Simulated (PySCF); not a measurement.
# SbS⁻ (triplet): changing the method

Starting from one script, swap the method and compare what comes out for SbS⁻ (triplet).

Method: method and basis as typed in the scripts; program: PySCF 2.14.0.

8 further runs of the same task are left out: 1 for a known fault of the program, 7 that didn't finish.

## Step 1: Where the work starts

SbS⁻ (triplet): 2 atoms, charge -1, spin multiplicity 3.

Bond lengths: Sb1–S2 2.573 Å.

## Step 2: Base script

Contents of input.py:

```python
from pyscf import gto, dft
from pyscf.geomopt.geometric_solver import optimize

mol = gto.M(
    atom='Sb 0 0 0; S 0 0 2.573',
    basis='lanl2dz',
    ecp={'Sb': 'lanl2dz', 'S': 'lanl2dz'},
    charge=-1,
    spin=2,
    verbose=3,
)
mf = dft.ROKS(mol, xc='wb97x')
mf.kernel()
g = mf.nuc_grad_method()
g.grid_response = True
mol_eq = optimize(g.as_scanner(), maxsteps=30)
print('optimised geometry (angstrom)')
print(mol_eq.tostring('raw'))
print('orbital energies (hartree):', mf.mo_energy[..., max(0, mol.nelec[1]-3):mol.nelec[0]+3].round(4))
```

Started as:

```bash
> python input.py
```

What it wrote:

```text
converged SCF energy = -15.5380966733215
input.py

Current date and time:

#|     Arguments passed to driver run_optimizer():      |#
logIni                    <dir>
maxiter                   30
----------------------------------------------------------
Custom engine selected.
Bonds will be generated from interatomic distances less than 1.20 times sum of covalent radii
6 internal coordinates being used (instead of 6 Cartesians)
Internal coordinate system (atoms numbered from 1):
Distance 1-2
Translation-X 1-2
Translation-Y 1-2
Translation-Z 1-2
Rotation-A 1-2
Rotation-B 1-2
Rotation-C 1-2
> ===== Optimization Info: ====
> Job type: Energy minimization
> Maximum number of optimization cycles: 30
> Initial / maximum trust radius (Angstrom): 0.100 / 0.300
> Convergence Criteria:
> Will converge when all 5 criteria are reached:
>  |Delta-E| < 1.00e-06
>  RMS-Grad  < 3.00e-04
>  Max-Grad  < 4.50e-04
>  RMS-Disp  < 1.20e-03
>  Max-Disp  < 1.80e-03
> === End Optimization Info ===

Geometry optimization cycle 1
Cartesian coordinates (Angstrom)
 Atom        New coordinates             dX        dY        dZ
  Sb   0.000000   0.000000   0.000000    0.000000  0.000000  0.000000
   S   0.000000   0.000000   2.573000    0.000000  0.000000  0.000000

WARN: Mole.unit (angstrom) is changed to Bohr

converged SCF energy = -15.5380966733206
--------------- ROKS_Scanner gradients ---------------
         x                y                z
0 Sb     0.0000000000    -0.0000000000    -0.0364749989
1 S    -0.0000000000     0.0000000000     0.0364749989
----------------------------------------------
cycle 1: E = -15.5380966733  dE = -15.5381  norm(grad) = 0.0515834
Step    0 : Gradient = 3.647e-02/3.647e-02 (rms/max) Energy = -15.5380966733
Hessian Eigenvalues: 5.00000e-02 5.00000e-02 5.00000e-02 ... 5.00000e-02 5.00000e-02 7.94779e-02

Geometry optimization cycle 2
Cartesian coordinates (Angstrom)
 Atom        New coordinates             dX        dY        dZ
  Sb  -0.000000   0.000000   0.100000   -0.000000  0.000000  0.100000
   S   0.000000  -0.000000   2.473000    0.000000 -0.000000 -0.100000
converged SCF energy = -15.5447572336121
--------------- ROKS_Scanner gradients ---------------
         x                y                z
0 Sb    -0.0000000000     0.0000000000     0.0066494651
1 S     0.0000000000    -0.0000000000    -0.0066494651
----------------------------------------------
cycle 2: E = -15.5447572336  dE = -0.00666056  norm(grad) = 0.00940376
Step    1 : Displace = 1.000e-01/1.000e-01 (rms/max) Trust = 1.000e-01 (=) Grad = 6.649e-03/6.649e-03 (rms/max) E (change) = -15.5447572336 (-6.661e-03) Quality = 0.821
Hessian Eigenvalues: 5.00000e-02 5.00000e-02 5.00000e-02 ... 5.00000e-02 5.00000e-02 1.14102e-01

Geometry optimization cycle 3
Cartesian coordinates (Angstrom)
 Atom        New coordinates             dX        dY        dZ
  Sb  -0.000000  -0.000000   0.084581    0.000000 -0.000000 -0.015419
   S   0.000000   0.000000   2.488419   -0.000000  0.000000  0.015419
converged SCF energy = -15.5448766459744
--------------- ROKS_Scanner gradients ---------------
         x                y                z
0 Sb     0.0000000000     0.0000000000    -0.0023321879
1 S    -0.0000000000    -0.0000000000     0.0023321879
----------------------------------------------
cycle 3: E = -15.544876646  dE = -0.000119412  norm(grad) = 0.00329821
Step    2 : Displace = 1.542e-02/1.542e-02 (rms/max) Trust = 1.414e-01 (+) Grad = 2.332e-03/2.332e-03 (rms/max) E (change) = -15.5448766460 (-1.194e-04) Quality = 0.616
Hessian Eigenvalues: 5.00000e-02 5.00000e-02 5.00000e-02 ... 5.00000e-02 5.00000e-02 1.54122e-01

Geometry optimization cycle 4
Cartesian coordinates (Angstrom)
 Atom        New coordinates             dX        dY        dZ
  Sb  -0.000000  -0.000000   0.088585    0.000000  0.000000  0.004004
   S   0.000000   0.000000   2.484415   -0.000000 -0.000000 -0.004004
converged SCF energy = -15.5448953640618
--------------- ROKS_Scanner gradients ---------------
         x                y                z
0 Sb    -0.0000000000     0.0000000000    -0.0001117091
1 S     0.0000000000    -0.0000000000     0.0001117091
----------------------------------------------
cycle 4: E = -15.5448953641  dE = -1.87181e-05  norm(grad) = 0.000157981
Step    3 : Displace = 4.004e-03/4.004e-03 (rms/max) Trust = 1.414e-01 (=) Grad = 1.117e-04/1.117e-04 (rms/max) E (change) = -15.5448953641 (-1.872e-05) Quality = 1.061
Hessian Eigenvalues: 5.00000e-02 5.00000e-02 5.00000e-02 ... 5.00000e-02 5.00000e-02 1.46740e-01

Geometry optimization cycle 5
Cartesian coordinates (Angstrom)
 Atom        New coordinates             dX        dY        dZ
  Sb   0.000000  -0.000000   0.088786    0.000000 -0.000000  0.000201
   S  -0.000000   0.000000   2.484214   -0.000000  0.000000 -0.000201
converged SCF energy = -15.5448954142622
--------------- ROKS_Scanner gradients ---------------
         x                y                z
0 Sb    -0.0000000000     0.0000000000     0.0000019906
1 S     0.0000000000    -0.0000000000    -0.0000019906
----------------------------------------------
cycle 5: E = -15.5448954143  dE = -5.02004e-08  norm(grad) = 2.8151e-06
Step    4 : Displace = 2.014e-04/2.014e-04 (rms/max) Trust = 2.000e-01 (+) Grad = 1.991e-06/1.991e-06 (rms/max) E (change) = -15.5448954143 (-5.020e-08) Quality = 1.181
Hessian Eigenvalues: 5.00000e-02 5.00000e-02 5.00000e-02 ... 5.00000e-02 5.00000e-02 1.46740e-01
Converged! =D

    #| If this code has benefited your research, please support us by citing: |#
    #| Wang, L.-P.; Song, C.C. (2016) "Geometry optimization made simple with |#
    #| translation and rotation coordinates", J. Chem, Phys. 144, 214108.     |#
    #|                                     |#
optimised geometry (angstrom)
Sb          0.00000000       -0.00000000        0.08878596
S          -0.00000000        0.00000000        2.48421404
orbital energies (hartree): [-0.149  -0.1239 -0.1239  0.038   0.038   0.2233  0.5563  0.5604]
```

Run time: 5.5 s. Hardware: 1 thread, shared host.

In short: at the starting geometry E(SCF) = -15.538097 Eh, optimised bond 2.395 Å in 5 steps; the optimisation lowers the energy by 0.185 eV.

The triplet is typed in the script; nothing here shows that it is the ground state.

The steps of the relaxation:

```tsv
step	energy from step 1 (hartree)
1	0.000000
2	-0.006661
3	-0.006780
4	-0.006799
5	-0.006799
```

The bond:

```tsv
bond	before (Å)	after (Å)	change (Å)
Sb1–S2	2.573	2.395	-0.178
```

## Step 3: 0.5*hf+0.5*b88,lyp

Variant 1 changes functional: wb97x → 0.5*hf+0.5*b88,lyp.

input.py: that of step 2 with these lines changed.

```diff
@@ -11,3 +11,3 @@
 )
-mf = dft.ROKS(mol, xc='wb97x')
+mf = dft.ROKS(mol, xc='0.5*hf+0.5*b88,lyp')
 mf.kernel()
```

Started as:

```bash
> python input.py
```

What it wrote:

```text
converged SCF energy = -15.4722937662672
input.py

Current date and time:

#|     Arguments passed to driver run_optimizer():      |#
logIni                    <dir>
maxiter                   30
----------------------------------------------------------
Custom engine selected.
Bonds will be generated from interatomic distances less than 1.20 times sum of covalent radii
6 internal coordinates being used (instead of 6 Cartesians)
Internal coordinate system (atoms numbered from 1):
Distance 1-2
Translation-X 1-2
Translation-Y 1-2
Translation-Z 1-2
Rotation-A 1-2
Rotation-B 1-2
Rotation-C 1-2
> ===== Optimization Info: ====
> Job type: Energy minimization
> Maximum number of optimization cycles: 30
> Initial / maximum trust radius (Angstrom): 0.100 / 0.300
> Convergence Criteria:
> Will converge when all 5 criteria are reached:
>  |Delta-E| < 1.00e-06
>  RMS-Grad  < 3.00e-04
>  Max-Grad  < 4.50e-04
>  RMS-Disp  < 1.20e-03
>  Max-Disp  < 1.80e-03
> === End Optimization Info ===

Geometry optimization cycle 1
Cartesian coordinates (Angstrom)
 Atom        New coordinates             dX        dY        dZ
  Sb   0.000000   0.000000   0.000000    0.000000  0.000000  0.000000
   S   0.000000   0.000000   2.573000    0.000000  0.000000  0.000000

WARN: Mole.unit (angstrom) is changed to Bohr

converged SCF energy = -15.4722937662409
--------------- ROKS_Scanner gradients ---------------
         x                y                z
0 Sb     0.0000000000     0.0000000000    -0.0308352815
1 S    -0.0000000000    -0.0000000000     0.0308352815
----------------------------------------------
cycle 1: E = -15.4722937662  dE = -15.4723  norm(grad) = 0.0436077
Step    0 : Gradient = 3.084e-02/3.084e-02 (rms/max) Energy = -15.4722937662
Hessian Eigenvalues: 5.00000e-02 5.00000e-02 5.00000e-02 ... 5.00000e-02 5.00000e-02 7.94779e-02

Geometry optimization cycle 2
Cartesian coordinates (Angstrom)
 Atom        New coordinates             dX        dY        dZ
  Sb  -0.000000  -0.000000   0.102653   -0.000000 -0.000000  0.102653
   S   0.000000   0.000000   2.470347    0.000000  0.000000 -0.102653
converged SCF energy = -15.4768799949159
--------------- ROKS_Scanner gradients ---------------
         x                y                z
0 Sb    -0.0000000000     0.0000000000     0.0130917782
1 S     0.0000000000    -0.0000000000    -0.0130917782
----------------------------------------------
cycle 2: E = -15.4768799949  dE = -0.00458623  norm(grad) = 0.0185146
Step    1 : Displace = 1.027e-01/1.027e-01 (rms/max) Trust = 1.000e-01 (=) Grad = 1.309e-02/1.309e-02 (rms/max) E (change) = -15.4768799949 (-4.586e-03) Quality = 0.767
Hessian Eigenvalues: 5.00000e-02 5.00000e-02 5.00000e-02 ... 5.00000e-02 5.00000e-02 1.13222e-01

Geometry optimization cycle 3
Cartesian coordinates (Angstrom)
 Atom        New coordinates             dX        dY        dZ
  Sb  -0.000000  -0.000000   0.072059   -0.000000  0.000000 -0.030594
   S   0.000000   0.000000   2.500941    0.000000 -0.000000  0.030594
converged SCF energy = -15.477375756754
--------------- ROKS_Scanner gradients ---------------
         x                y                z
0 Sb     0.0000000000     0.0000000000    -0.0038632750
1 S    -0.0000000000    -0.0000000000     0.0038632750
----------------------------------------------
cycle 3: E = -15.4773757568  dE = -0.000495762  norm(grad) = 0.0054635
Step    2 : Displace = 3.059e-02/3.059e-02 (rms/max) Trust = 1.414e-01 (+) Grad = 3.863e-03/3.863e-03 (rms/max) E (change) = -15.4773757568 (-4.958e-04) Quality = 0.655
Hessian Eigenvalues: 5.00000e-02 5.00000e-02 5.00000e-02 ... 5.00000e-02 5.00000e-02 1.46633e-01

Geometry optimization cycle 4
Cartesian coordinates (Angstrom)
 Atom        New coordinates             dX        dY        dZ
  Sb  -0.000000  -0.000000   0.079030   -0.000000 -0.000000  0.006971
   S   0.000000   0.000000   2.493970    0.000000  0.000000 -0.006971
converged SCF energy = -15.4774315245008
--------------- ROKS_Scanner gradients ---------------
         x                y                z
0 Sb    -0.0000000000    -0.0000000000    -0.0003390333
1 S     0.0000000000     0.0000000000     0.0003390333
----------------------------------------------
cycle 4: E = -15.4774315245  dE = -5.57677e-05  norm(grad) = 0.000479465
Step    3 : Displace = 6.971e-03/6.971e-03 (rms/max) Trust = 1.414e-01 (=) Grad = 3.390e-04/3.390e-04 (rms/max) E (change) = -15.4774315245 (-5.577e-05) Quality = 1.096
Hessian Eigenvalues: 5.00000e-02 5.00000e-02 5.00000e-02 ... 5.00000e-02 5.00000e-02 1.33765e-01

Geometry optimization cycle 5
Cartesian coordinates (Angstrom)
 Atom        New coordinates             dX        dY        dZ
  Sb  -0.000000  -0.000000   0.079701    0.000000  0.000000  0.000671
   S   0.000000   0.000000   2.493299   -0.000000 -0.000000 -0.000671
converged SCF energy = -15.4774319408707
--------------- ROKS_Scanner gradients ---------------
         x                y                z
0 Sb    -0.0000000000    -0.0000000000     0.0000093354
1 S     0.0000000000     0.0000000000    -0.0000093354
----------------------------------------------
cycle 5: E = -15.4774319409  dE = -4.1637e-07  norm(grad) = 1.32023e-05
Step    4 : Displace = 6.706e-04/6.706e-04 (rms/max) Trust = 2.000e-01 (+) Grad = 9.335e-06/9.335e-06 (rms/max) E (change) = -15.4774319409 (-4.164e-07) Quality = 0.969
Hessian Eigenvalues: 5.00000e-02 5.00000e-02 5.00000e-02 ... 5.00000e-02 5.00000e-02 1.33765e-01
Converged! =D

    #| If this code has benefited your research, please support us by citing: |#
    #| Wang, L.-P.; Song, C.C. (2016) "Geometry optimization made simple with |#
    #| translation and rotation coordinates", J. Chem, Phys. 144, 214108.     |#
    #|                                     |#
optimised geometry (angstrom)
Sb         -0.00000000       -0.00000000        0.07970070
S           0.00000000        0.00000000        2.49329930
orbital energies (hartree): [-0.1016 -0.0747 -0.0747  0.045   0.045   0.1887  0.5193  0.5277]
```

Wall time 4.8 s (1 thread, shared host).

This run: at the starting geometry E(SCF) = -15.472294 Eh, optimised bond 2.414 Å in 5 steps; the optimisation lowers the energy by 0.140 eV.

Along the way:

```tsv
step	energy from step 1 (hartree)
1	0.000000
2	-0.004586
3	-0.005082
4	-0.005138
5	-0.005138
```

The bond:

```tsv
bond	before (Å)	after (Å)	change (Å)
Sb1–S2	2.573	2.414	-0.159
```

## Step 4: Wb97

Variant 2 changes functional: wb97x → wb97.

input.py: that of step 2 with these lines changed.

```diff
@@ -11,3 +11,3 @@
 )
-mf = dft.ROKS(mol, xc='wb97x')
+mf = dft.ROKS(mol, xc='wb97')
 mf.kernel()
```

Started as:

```bash
> python input.py
```

What it wrote:

```text
converged SCF energy = -15.5238162356316
input.py

Current date and time:

#|     Arguments passed to driver run_optimizer():      |#
logIni                    <dir>
maxiter                   30
----------------------------------------------------------
Custom engine selected.
Bonds will be generated from interatomic distances less than 1.20 times sum of covalent radii
6 internal coordinates being used (instead of 6 Cartesians)
Internal coordinate system (atoms numbered from 1):
Distance 1-2
Translation-X 1-2
Translation-Y 1-2
Translation-Z 1-2
Rotation-A 1-2
Rotation-B 1-2
Rotation-C 1-2
> ===== Optimization Info: ====
> Job type: Energy minimization
> Maximum number of optimization cycles: 30
> Initial / maximum trust radius (Angstrom): 0.100 / 0.300
> Convergence Criteria:
> Will converge when all 5 criteria are reached:
>  |Delta-E| < 1.00e-06
>  RMS-Grad  < 3.00e-04
>  Max-Grad  < 4.50e-04
>  RMS-Disp  < 1.20e-03
>  Max-Disp  < 1.80e-03
> === End Optimization Info ===

Geometry optimization cycle 1
Cartesian coordinates (Angstrom)
 Atom        New coordinates             dX        dY        dZ
  Sb   0.000000   0.000000   0.000000    0.000000  0.000000  0.000000
   S   0.000000   0.000000   2.573000    0.000000  0.000000  0.000000

WARN: Mole.unit (angstrom) is changed to Bohr

converged SCF energy = -15.5238162356306
--------------- ROKS_Scanner gradients ---------------
         x                y                z
0 Sb    -0.0000000000    -0.0000000000    -0.0385976244
1 S     0.0000000000     0.0000000000     0.0385976244
----------------------------------------------
cycle 1: E = -15.5238162356  dE = -15.5238  norm(grad) = 0.0545853
Step    0 : Gradient = 3.860e-02/3.860e-02 (rms/max) Energy = -15.5238162356
Hessian Eigenvalues: 5.00000e-02 5.00000e-02 5.00000e-02 ... 5.00000e-02 5.00000e-02 7.94779e-02

Geometry optimization cycle 2
Cartesian coordinates (Angstrom)
 Atom        New coordinates             dX        dY        dZ
  Sb   0.000000   0.000000   0.100000    0.000000  0.000000  0.100000
   S  -0.000000  -0.000000   2.473000   -0.000000 -0.000000 -0.100000
converged SCF energy = -15.5313311272453
--------------- ROKS_Scanner gradients ---------------
         x                y                z
0 Sb    -0.0000000000    -0.0000000000     0.0046125896
1 S     0.0000000000     0.0000000000    -0.0046125896
----------------------------------------------
cycle 2: E = -15.5313311272  dE = -0.00751489  norm(grad) = 0.00652319
Step    1 : Displace = 1.000e-01/1.000e-01 (rms/max) Trust = 1.000e-01 (=) Grad = 4.613e-03/4.613e-03 (rms/max) E (change) = -15.5313311272 (-7.515e-03) Quality = 0.843
Hessian Eigenvalues: 5.00000e-02 5.00000e-02 5.00000e-02 ... 5.00000e-02 5.00000e-02 1.14329e-01

Geometry optimization cycle 3
Cartesian coordinates (Angstrom)
 Atom        New coordinates             dX        dY        dZ
  Sb   0.000000   0.000000   0.089325    0.000000  0.000000 -0.010675
   S  -0.000000  -0.000000   2.483675   -0.000000 -0.000000  0.010675
converged SCF energy = -15.5313849606905
--------------- ROKS_Scanner gradients ---------------
         x                y                z
0 Sb     0.0000000000     0.0000000000    -0.0018264241
1 S    -0.0000000000    -0.0000000000     0.0018264241
----------------------------------------------
cycle 3: E = -15.5313849607  dE = -5.38334e-05  norm(grad) = 0.00258295
Step    2 : Displace = 1.067e-02/1.067e-02 (rms/max) Trust = 1.414e-01 (+) Grad = 1.826e-03/1.826e-03 (rms/max) E (change) = -15.5313849607 (-5.383e-05) Quality = 0.579
Hessian Eigenvalues: 5.00000e-02 5.00000e-02 5.00000e-02 ... 5.00000e-02 5.00000e-02 1.59600e-01

Geometry optimization cycle 4
Cartesian coordinates (Angstrom)
 Atom        New coordinates             dX        dY        dZ
  Sb   0.000000   0.000000   0.092353   -0.000000 -0.000000  0.003028
   S  -0.000000  -0.000000   2.480647    0.000000  0.000000 -0.003028
converged SCF energy = -15.5313959234287
--------------- ROKS_Scanner gradients ---------------
         x                y                z
0 Sb     0.0000000000     0.0000000000    -0.0000577306
1 S    -0.0000000000    -0.0000000000     0.0000577306
----------------------------------------------
cycle 4: E = -15.5313959234  dE = -1.09627e-05  norm(grad) = 8.16434e-05
Step    3 : Displace = 3.028e-03/3.028e-03 (rms/max) Trust = 1.414e-01 (=) Grad = 5.773e-05/5.773e-05 (rms/max) E (change) = -15.5313959234 (-1.096e-05) Quality = 1.049
Hessian Eigenvalues: 5.00000e-02 5.00000e-02 5.00000e-02 ... 5.00000e-02 5.00000e-02 1.54555e-01

Geometry optimization cycle 5
Cartesian coordinates (Angstrom)
 Atom        New coordinates             dX        dY        dZ
  Sb   0.000000   0.000000   0.092452   -0.000000 -0.000000  0.000099
   S  -0.000000  -0.000000   2.480548    0.000000  0.000000 -0.000099
converged SCF energy = -15.5313959386773
--------------- ROKS_Scanner gradients ---------------
         x                y                z
0 Sb     0.0000000000     0.0000000000     0.0000013902
1 S    -0.0000000000    -0.0000000000    -0.0000013902
----------------------------------------------
cycle 5: E = -15.5313959387  dE = -1.52486e-08  norm(grad) = 1.96602e-06
Step    4 : Displace = 9.883e-05/9.883e-05 (rms/max) Trust = 2.000e-01 (+) Grad = 1.390e-06/1.390e-06 (rms/max) E (change) = -15.5313959387 (-1.525e-08) Quality = 1.414
Hessian Eigenvalues: 5.00000e-02 5.00000e-02 5.00000e-02 ... 5.00000e-02 5.00000e-02 1.54555e-01
Converged! =D

    #| If this code has benefited your research, please support us by citing: |#
    #| Wang, L.-P.; Song, C.C. (2016) "Geometry optimization made simple with |#
    #| translation and rotation coordinates", J. Chem, Phys. 144, 214108.     |#
    #|                                     |#
optimised geometry (angstrom)
Sb          0.00000000        0.00000000        0.09245196
S          -0.00000000       -0.00000000        2.48054804
orbital energies (hartree): [-0.1534 -0.1303 -0.1303  0.0358  0.0358  0.2294  0.5652  0.5684]
```

Run time: 5.4 s. Hardware: 1 thread, shared host.

Outcome: at the starting geometry E(SCF) = -15.523816 Eh, optimised bond 2.388 Å in 5 steps; the optimisation lowers the energy by 0.206 eV.

The steps of the relaxation:

```tsv
step	energy from step 1 (hartree)
1	0.000000
2	-0.007515
3	-0.007569
4	-0.007580
5	-0.007580
```

The bond:

```tsv
bond	before (Å)	after (Å)	change (Å)
Sb1–S2	2.573	2.388	-0.185
```

## Step 5: SCF alone

Variant 3 changes step after the SCF: optimize → none.

Contents of input.py:

```python
from pyscf import gto, dft

mol = gto.M(
    atom='Sb 0 0 0; S 0 0 2.573',
    basis='lanl2dz',
    ecp={'Sb': 'lanl2dz', 'S': 'lanl2dz'},
    charge=-1,
    spin=2,
    verbose=3,
)
mf = dft.ROKS(mol, xc='wb97x')
mf.kernel()
mf.dip_moment()
print('orbital energies (hartree):', mf.mo_energy[..., max(0, mol.nelec[1]-3):mol.nelec[0]+3].round(4))
```

Started as:

```bash
> python input.py
```

What it wrote:

```text
converged SCF energy = -15.5380966733215

WARN: System has nonzero charge -1; the dipole moment is origin-dependent.
Location of origin: [0. 0. 0.]

Dipole moment(X, Y, Z, Debye):  0.00000, -0.00000, -8.32598
orbital energies (hartree): [-0.149  -0.1239 -0.1239  0.038   0.038   0.2233  0.5563  0.5604]
```

Run time: 1.4 s. Hardware: 1 thread, shared host.

This run: E(SCF) = -15.538097 Eh (no change).

The bond length is a typed value, not an optimised one. The dipole of an ion depends on the origin.

[end of part 1 of 2]
